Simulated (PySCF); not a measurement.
# [SiCl3]+ (SMILES Cl[Si+](Cl)Cl): FCI/STO-3G

Aim: the energy change on altering one bond length of [SiCl3]+ at FCI/STO-3G, from 2 runs. 

The results are computed with PySCF 2.14.0.

8 further runs of the same task are left out: 1 that didn't finish, 7 set aside as unsound or not needed.

### Step 1. Starting point

The species is [SiCl3]+ (4 atoms), meant as a singlet with charge +1. As SMILES, `Cl[Si+](Cl)Cl`. The coordinates come from a PBE0-D4/def2-TZVP relaxation.

Bond lengths: Cl1–Si2 1.947 Å, Si2–Cl3 1.947 Å, Si2–Cl4 1.947 Å. Angles: Cl1–Si2–Cl3 120.0°, Cl1–Si2–Cl4 120.0°, Cl3–Si2–Cl4 120.0°.

### Step 2. The energy at FCI/STO-3G

Input file input.py:

```python
from pyscf import gto, mcscf

mol = gto.Mole()
mol.atom = '''
Cl    -2.940414    -1.175977     1.872530
Si     0.000000    -0.000189    -0.000189
Cl     3.348595    -1.265361     0.849432
Cl    -0.408181     2.441526    -2.721773
'''
mol.verbose = 3
mol.charge = 1
mol.max_memory = 1860
mol.unit = 'bohr'
mol.basis = 'sto-3g'
mol.build()

mf = mol.RHF()
mf.conv_tol = 1e-10
mf.kernel()
if not mf.converged:
    mf = mf.newton().run(mf.mo_coeff, mf.mo_occ)

cas = mcscf.CASCI(mf, mf.mo_coeff.shape[-1] - 20, (mol.nelec[0] - 20, mol.nelec[1] - 20))  # full CI above the frozen core
cas.fix_spin_(ss=0.0)
cas.kernel()
e_tot = cas.e_tot
print(f'total energy: {e_tot:.8f} hartree')
```

On the command line:

```console
$ OMP_NUM_THREADS=1 python input.py
```

The program printed:

```text
converged SCF energy = -1649.18468497349
CASCI E = -1649.26383238450  E(CI) = -92.9862444436901  S^2 = 0.0000000
total energy: -1649.26383238 hartree
```

Wall time 2.9 min (1 thread of Arm Neoverse V1, shared host); peak memory 0.84 GiB.

### Step 3. The distorted shape at the same level

Input file run.py:

```python
from pyscf import gto, mcscf

mol = gto.M(
    atom='''
Cl      -1.448003      -1.268333       1.710982
Si       0.107997      -0.646133       0.719982
Cl       1.879997      -1.315633       1.169582
Cl      -0.216000       1.292000      -1.440300
''',
    charge=1,
    verbose=3,
    basis='sto-3g',
    max_memory=1860,
)

mf = mol.RHF()
mf.conv_tol = 1e-10
mf.kernel()
if not mf.converged:
    mf = mf.newton().run(mf.mo_coeff, mf.mo_occ)

cas = mcscf.CASCI(mf, mf.mo_coeff.shape[-1] - 20, (mol.nelec[0] - 20, mol.nelec[1] - 20))  # full CI above the frozen core
cas.fix_spin_(ss=0.0)
cas.kernel()
e_tot = cas.e_tot
print('Final energy', e_tot)
```

On the command line:

```console
$ OMP_NUM_THREADS=1 python run.py
```

The program printed:

```text
converged SCF energy = -1649.04883849236
CASCI E = -1649.17970549184  E(CI) = -87.2136769101983  S^2 = 0.0000000
Final energy -1649.1797054918445
```

Run time: 4.6 min. Hardware: 1 thread of Arm Neoverse V1, shared host; peak memory 0.84 GiB.

### Step 4. Results

Level: FCI/STO-3G, 20 core orbitals frozen.

| quantity | value |
| --- | --- |
| first shape: total energy | -1649.26383 Eh |
| first shape: HOMO energy (Hartree–Fock orbitals) | -18.76 eV |
| first shape: LUMO energy (Hartree–Fock orbitals) | -4.43 eV |
| first shape: HOMO–LUMO gap (Hartree–Fock orbitals) | 14.33 eV |
| first shape: correlation energy (20 core orbitals frozen) | -79.1 mEh |
| distorted shape: total energy | -1649.17971 Eh |
| distorted shape: HOMO energy (Hartree–Fock orbitals) | -15.81 eV |
| distorted shape: LUMO energy (Hartree–Fock orbitals) | -7.28 eV |
| distorted shape: HOMO–LUMO gap (Hartree–Fock orbitals) | 8.52 eV |
| distorted shape: correlation energy (20 core orbitals frozen) | -130.9 mEh |
| energy change with the Si2–Cl4 bond stretched from 1.947 to 2.920 Å | 2.289 eV |

In words: With the Si2–Cl4 bond stretched from 1.947 to 2.920 Å the energy rises by 2.29 eV (53 kcal/mol). The first shape isn't relaxed at this level, so the change isn't measured from a minimum. The minimal basis adds a large error of its own. Mulliken charges (first shape) of the mean-field density run from -0.08 on Cl1 to +1.24 on Si2.
